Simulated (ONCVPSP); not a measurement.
# Copper: generating and testing an ONCV potential

Do these settings give a usable potential? It is generated, then checked for transferability, scattering, ghosts and hardness.

The numbers are computed with ONCVPSP 4.0.1.1 (patched build) (PBEsol, scalar-relativistic, spin-unpolarised reference atom).

## 1. The design

Typed settings, in words:

* element: copper (Cu, Z = 29)
* type: optimised norm-conserving Vanderbilt (ONCV)
* frozen core: [Ar]
* valence charge: 11
* reference configuration: 3d10 4s1
* partial waves: 4s: rc 2.00 bohr, ncon 4, nbas 9, qcut 3.6 1/bohr, 2 projectors, debl 0.8 Ha; p scattering state at 0.39 Ha: rc 1.60 bohr, ncon 3, nbas 6, qcut 6.1 1/bohr, 1 projector; 3d: rc 1.20 bohr, ncon 4, nbas 8, qcut 15.2 1/bohr, local
* local potential: the d channel
* core correction: Teter function, fcfact 2, rcfact 1.1

## 2. Generation

File Cu.dat:

```
# ATOM AND REFERENCE CONFIGURATION
# atsym  z   nc   nv     iexc    psfile
  Cu 29.00    5    2  -116133      upf
#
#   n    l    f
    1    0    2.00
    2    0    2.00
    2    1    6.00
    3    0    2.00
    3    1    6.00
    3    2   10.00
    4    0    1.00
#
# PSEUDOPOTENTIAL AND OPTIMIZATION
# lmax
    2
#
#   l,   rc,      ep,       ncon, nbas, qcut
    0    2.00    0.00    4    9    3.60
    1    1.60    0.39    3    6    6.10
    2    1.20    0.00    4    8   15.20
#
# LOCAL POTENTIAL
# lloc, lpopt,  rc(5),   dvloc0
    2    5    1.20    0.00
#
# VANDERBILT-KLEINMAN-BYLANDER PROJECTORs
# l, nproj, debl
    0    2    0.80
    1    1    3.40
    2    0    4.00
#
# MODEL CORE CHARGE
# icmod, fcfact, rcfact
    3    2.00    1.10
#
# LOG DERIVATIVE ANALYSIS
# epsh1, epsh2, depsh
   -2.00    5.00    0.02
#
# OUTPUT GRID
# rlmax, drl
    6.00    0.01
#
# TEST CONFIGURATIONS
# ncnf
    4
# nvcnf
#   n    l    f
    2
    3    2   10.00
    4    0    0.00
#
    2
    3    2    9.00
    4    0    0.00
#
    2
    3    2    8.00
    4    0    0.00
#
    2
    3    2   10.00
    4    0    0.50
#
```

Launch:

```
$ oncvpsp.x < Cu.dat > Cu.out
```

Output in Cu.out (without the consistency checks and plot data):

```text
ONCVPSP  (Optimized Norm-Conservinng Vanderbilt PSeudopotential)
scalar-relativistic version 4.0.1.1, modified

#   n    l    f        energy (Ha)
    1    0    2.00    -3.2497347E+02
    2    0    2.00    -3.9007500E+01
    2    1    6.00    -3.3677990E+01
    3    0    2.00    -4.2042910E+00
    3    1    6.00    -2.6459231E+00
    3    2   10.00    -1.8594224E-01
    4    0    1.00    -1.6936025E-01

Reference configufation results
  iterations    41
  all-electron total energy (Ha)   -1.65349048D+03

Begin loop to  construct optimized pseudo wave functions
and semi-local pseudopoentials for all angular momenta

   Wellstate for l =  0  n =  5
     eigenvalue =   0.6306
     asymptotic potential =   1.1306
     half-point radius =  4.5589

Calculating optimized projector #   1

 for l=   0

    Fraction of norm inside rc  0.235066
    Optimizing pswf for qcut=   3.61 a_B^-1,  ecut=   6.52 Ha
    Residual kinetic energy error=  1.94D-04 Ha

    Energy error per electron        Cutoff
         Ha          eV             Ha
         0.01000     0.27211        3.18
         0.00100     0.02721        5.18
         0.00010     0.00272        8.15
         0.00001     0.00027       47.22

Calculating optimized projector #   2

 for l=   0

    Fraction of norm inside rc  0.199499
    Optimizing pswf for qcut=   3.61 a_B^-1,  ecut=   6.52 Ha
    Residual kinetic energy error=  5.23D-04 Ha

    Energy error per electron        Cutoff
         Ha          eV             Ha
         0.01000     0.27211        4.03
         0.00100     0.02721        5.93
         0.00010     0.00272       19.40
         0.00001     0.00027       72.18

   Wellstate for l =  1  n =  4
     eigenvalue =   0.3900
     asymptotic potential =   0.8900
     half-point radius =  2.7153

Calculating optimized projector #   1

 for l=   1

    Fraction of norm inside rc  0.153086
    Optimizing pswf for qcut=   6.09 a_B^-1,  ecut=  18.56 Ha
    Residual kinetic energy error=  3.64D-04 Ha

    Energy error per electron        Cutoff
         Ha          eV             Ha
         0.01000     0.27211        9.33
         0.00100     0.02721       16.00
         0.00010     0.00272       43.64
         0.00001     0.00027       94.10

Calculating optimized projector #   1

 for l=   2

    Fraction of norm inside rc  0.704539
    Optimizing pswf for qcut=  15.18 a_B^-1,  ecut= 115.27 Ha
    Residual kinetic energy error=  1.01D-05 Ha

    Energy error per electron        Cutoff
         Ha          eV             Ha
         0.01000     0.27211       67.07
         0.00100     0.02721       80.22
         0.00010     0.00272       91.58
         0.00001     0.00027      118.30

Construct Vanderbilt / Kleinmman-Bylander projectors

B matrix Hermiticity error, ll=   0
   1   2    2.9097E-05

  Orthonormal projector coefficients  1.1039E+01  7.5532E-01

Model core correction analysis
  based on d2Exc/dn_idn_j

d2excae - all-electron derivatives

   -2.463616D-02   -7.531538D-03
   -7.528075D-03   -3.748604D-02

d2excps - pseudofunction derivatives with no core correction

   -4.007663D-02   -7.930776D-03
   -7.926998D-03   -3.792296D-02

rms 2nd derivative error    7.728477E-03

rmatch, rhocmatch    0.8898    9.8746

Teter function model core charge with specified parameters

d2excps - pseudofunction derivatives with core correction

   -3.655285D-02   -7.911780D-03
   -7.908003D-03   -3.792413D-02

rms 2nd derivative error    5.968425E-03

Pseudoatom total energy  -49.173060

Diagnostic tests using Vanderbilt-Kleinman-Bylander pseudopotentials
  1 or more projectors used as specified by nproj input data

   l    rcore       rmatch      e in        delta e   norm test  slope test

   0   2.0074023   2.0683513  -0.1693602  -0.0000004   1.0000162   1.0000075
   0   2.0074023   2.0683513   0.6306397   0.0000021   1.0001020   1.0001020

   1   1.6088262   1.6576736   0.3900000  -0.0003574   0.9999698   0.9999698

   2   1.2000741   1.2365110  -0.1859422  -0.0000024   0.9999856   0.9999947

 Testing for bound ghosts
   n   l    E NL Schr. Eq   E Basis Diag.   E Cutoff

       0                      -11.570672     85.99  WARNING - GHOST(-)
   1   0       -0.169361       -0.155853     85.99

       1                       -3.965986     36.93  WARNING - GHOST(-)
   2   1       -0.023650        0.118059     36.93

 Testing for highly-localized positive-energy ghosts
       l    <radius>/rc     E Basis Diag.   E Cutoff

Test configuration 0

   n   l     f        eae           eps        diff
   1   0  2.0000 -324.97347039
   2   0  2.0000  -39.00749990
   2   1  6.0000  -33.67798976
   3   0  2.0000   -4.20429104
   3   1  6.0000   -2.64592314
   3   2 10.0000   -0.18594224   -0.18594461   -2.37D-06
   4   0  1.0000   -0.16936025   -0.16936066   -4.15D-07

    Total energies and differences
      AE_ref= -1.65349048D+03  AE_tst= -1.65349048D+03  dif=  0.00D+00
      PS_ref= -4.91730597D+01  PS_tst= -4.91730597D+01  dif= -2.06D-13
      PSP excitation error=  2.06D-13

Test configuration 1

   n   l     f        eae           eps        diff
   1   0  2.0000 -325.28907822
   2   0  2.0000  -39.31314948
   2   1  6.0000  -33.98450218
   3   0  2.0000   -4.51954537
   3   1  6.0000   -2.96243084
   3   2 10.0000   -0.50135177   -0.49939660    1.96D-03

    Total energies and differences
      AE_ref= -1.65349048D+03  AE_tst= -1.65319260D+03  dif=  2.98D-01
      PS_ref= -4.91730597D+01  PS_tst= -4.88747258D+01  dif=  2.98D-01
      PSP excitation error= -4.56D-04

Test configuration 2

   n   l     f        eae           eps        diff
   1   0  2.0000 -325.91458699
   2   0  2.0000  -39.95090070
   2   1  6.0000  -34.62084051
   3   0  2.0000   -5.14282741
   3   1  6.0000   -3.58067272
   3   2  9.0000   -1.08797326   -1.09019123   -2.22D-03

    Total energies and differences
      AE_ref= -1.65349048D+03  AE_tst= -1.65240935D+03  dif=  1.08D+00
      PS_ref= -4.91730597D+01  PS_tst= -4.80921035D+01  dif=  1.08D+00
      PSP excitation error=  1.77D-04

Test configuration 3

psatom: WARNING lschvkbb convergence error n,l,iter=   3   2   3
ea(ii),et,emin,emax -1.859446E-01 -2.045391E-01 -2.045391E-01 -2.045391E-01
run_config: WARNING for fully non-local PS atom, stg. 1
 WARNING no output for configuration 4

Test configuration 4

   n   l     f        eae           eps        diff
   1   0  2.0000 -325.12316888
   2   0  2.0000  -39.15283676
   2   1  6.0000  -33.82370859
   3   0  2.0000   -4.35395164
   3   1  6.0000   -2.79618779
   3   2 10.0000   -0.33606044   -0.33534930    7.11D-04
   4   0  0.5000   -0.29626268   -0.29669787   -4.35D-04

    Total energies and differences
      AE_ref= -1.65349048D+03  AE_tst= -1.65337449D+03  dif=  1.16D-01
      PS_ref= -4.91730597D+01  PS_tst= -4.90569535D+01  dif=  1.16D-01
      PSP excitation error= -1.21D-04
```

Wall time 3.9 s (1 thread of Neoverse-N1, shared host).

All-electron and pseudo partial waves u(r) = r·R(r), from the program's wave files:

| r (bohr) | 4s AE | 4s PS |
| --- | --- | --- |
| 0.100 | 0.0883 | 0.0052 |
| 0.200 | 0.1290 | 0.0124 |
| 0.300 | -0.0346 | 0.0228 |
| 0.400 | -0.1846 | 0.0376 |
| 0.500 | -0.2508 | 0.0571 |
| 0.600 | -0.2396 | 0.0821 |
| 0.700 | -0.1771 | 0.1130 |
| 0.800 | -0.0878 | 0.1497 |
| 0.900 | 0.0115 | 0.1917 |
| 1.000 | 0.1103 | 0.2373 |
| 1.100 | 0.2027 | 0.2851 |
| 1.200 | 0.2857 | 0.3337 |
| 1.300 | 0.3583 | 0.3821 |
| 1.400 | 0.4203 | 0.4294 |
| 1.500 | 0.4722 | 0.4741 |
| 1.600 | 0.5148 | 0.5142 |
| 1.700 | 0.5489 | 0.5483 |
| 1.800 | 0.5755 | 0.5753 |
| 1.900 | 0.5954 | 0.5954 |
| 2.000 | 0.6095 | 0.6095 |
| 2.100 | 0.6184 | 0.6184 |
| 2.200 | 0.6229 | 0.6229 |
| 2.300 | 0.6236 | 0.6236 |
| 2.400 | 0.6209 | 0.6209 |
| 2.500 | 0.6155 | 0.6155 |
| 2.600 | 0.6076 | 0.6076 |

Densities times 4π (e/bohr³); a dash where the program caps the true core:

| r (bohr) | pseudo valence | true core | model core |
| --- | --- | --- | --- |
| 0.100 | 0.5525 | – | 19.11 |
| 0.300 | 20.8 | 183.6 | 14.63 |
| 0.500 | 37.98 | 47.99 | 8.463 |
| 0.700 | 22.11 | 24.71 | 3.571 |
| 0.900 | 9.475 | 9.366 | 1.026 |
| 1.100 | 4.58 | 3.158 | 0.1721 |
| 1.300 | 2.423 | 1.028 | 0.01036 |
| 1.500 | 1.364 | 0.333 | 6.907e-05 |
| 1.700 | 0.8154 | 0.1087 | 0.0003307 |
| 1.900 | 0.5128 | 0.03595 | 1.156e-05 |
| 2.100 | 0.3357 | 0.01205 | 1.724e-05 |
| 2.300 | 0.2269 | 0.004088 | 6.531e-06 |
| 2.500 | 0.1571 | 0.001404 | 4.368e-07 |

## 3. The configuration tests of the same run

1 test gave no usable energy difference (3d8 4s0).

The tests as a table, with energies relative to 3d10 4s1.

```csv
valence configuration,charge,ΔE all-electron (eV),error AE − PS (meV)
3d10 4s0,+1,8.106,-12
3d9 4s0,+2,29.419,+4.8
3d10 4s0.5,+0.5,3.156,-3.3
```

## 4. Scattering by logarithmic derivatives

Taken from the files of the generation run. The phase is arctan(r·R′/R) of the radial function R, unwrapped, with energies in Ha. A pole is an energy at which the radial function vanishes at the test radius. The pseudo phase is shifted by a multiple of π to meet the all-electron one at the reference energy. Levels narrower than the energy grid can be missing from the poles. The last column is the largest difference on the grid between −0.5 and +0.5 Ha.

```tsv
channel	radius (bohr)	reference (Ha)	poles AE	poles PS	window around the reference with phases within 0.05 rad (Ha)	largest difference near zero (rad)
s	2.03	-0.17	1.84	1.82, 4.41	below 3.0	0.000
p	1.63	0.39	none	3.71	-1.2 to 1.2	0.020
d	1.21	-0.19	0.91	0.99	below 2.0	0.006
```

Phases (rad) along the scan:

| E (Ha) | p AE | p PS | d AE | d PS |
| --- | --- | --- | --- | --- |
| -1.98 | 1.328 | 1.222 | 0.796 | 0.823 |
| -1.62 | 1.252 | 1.181 | 0.602 | 0.636 |
| -1.26 | 1.180 | 1.129 | 0.276 | 0.313 |
| -0.90 | 1.097 | 1.060 | -0.227 | -0.201 |
| -0.54 | 0.989 | 0.963 | -0.751 | -0.745 |
| -0.18 | 0.830 | 0.816 | -1.109 | -1.109 |
| 0.18 | 0.582 | 0.579 | -1.326 | -1.323 |
| 0.54 | 0.195 | 0.193 | -1.466 | -1.458 |
| 0.90 | -0.292 | -0.320 | -1.568 | -1.552 |
| 1.26 | -0.705 | -0.761 | -1.648 | -1.624 |
| 1.62 | -0.975 | -1.044 | -1.719 | -1.684 |
| 1.98 | -1.143 | -1.218 | -1.787 | -1.738 |
| 2.34 | -1.254 | -1.333 | -1.857 | -1.789 |
| 2.70 | -1.332 | -1.415 | -1.935 | -1.841 |
| 3.06 | -1.390 | -1.479 | -2.028 | -1.897 |
| 3.42 | -1.435 | -1.532 | -2.147 | -1.960 |
| 3.78 | -1.472 | -1.580 | -2.308 | -2.034 |
| 4.14 | -1.503 | -1.627 | -2.533 | -2.124 |
| 4.50 | -1.530 | -1.676 | -2.841 | -2.238 |
| 4.86 | -1.554 | -1.732 | -3.212 | -2.389 |

## 5. Plane-wave cutoff and ghosts

From the same output: the cutoffs (Ha) at which the residual kinetic energy of the hardest occupied pseudo-wave falls to 1 and 0.1 mHa per electron are 80 Ha and 92 Ha.

The program's own ghost test: GHOST(-) flagged for s at -314.9 eV, p at -107.9 eV; no localised positive-energy state flagged.

Cutoff (Ha) at which the first wave of each channel reaches a given error (Ha per electron):

| error | s | p | d |
| --- | --- | --- | --- |
| 1.0e-02 | 3.2 | 9.3 | 67.1 |
| 3.2e-03 | 4.3 | 13.3 | 73.8 |
| 1.0e-03 | 5.2 | 16.0 | 80.2 |
| 3.2e-04 | 6.1 | 20.2 | 86.4 |
| 1.0e-04 | 8.1 | 43.6 | 91.6 |
| 3.2e-05 | 20.4 | 65.1 | 97.3 |
| 1.0e-05 | 47.2 | 94.1 | 118.3 |

## 6. Outcome

| quantity | value |
| --- | --- |
| cutoffs for 1 and 0.1 mHa per electron, occupied waves | 80 Ha and 92 Ha |
| bound ghosts | s at -314.85 eV, p at -107.92 eV |
| GHOST(+) flags | none at low energy |
| largest test error (AE − PS) | -12 meV, for 3d10 4s0 (1 test unsolved) |
| largest phase difference near zero energy, channels read | 0.020 rad |
| rms error of d²Exc/dn², without and with the model core | 7.73 and 5.97 mHa |

In words: A bound ghost (s, p) makes it unfit for use: electrons can fall into a state that the atom doesn't have. By total energies transferability is good where solved: the largest error is 12 meV on 8.1 eV, for 3d10 4s0. Atomic tests can pass in spite of a ghost, since they solve only for the levels asked. Of the tests 1 gave no usable energy difference, which is a warning in itself. The potential is very hard: the looser tolerance needs 80 Ha. At the looser tolerance the 3d wave is the slowest; 4s needs 5 Ha. Near zero energy the phases of the channels with partial waves agree within 0.020 rad. These are tests on the free atom; a crystal test is still owed.
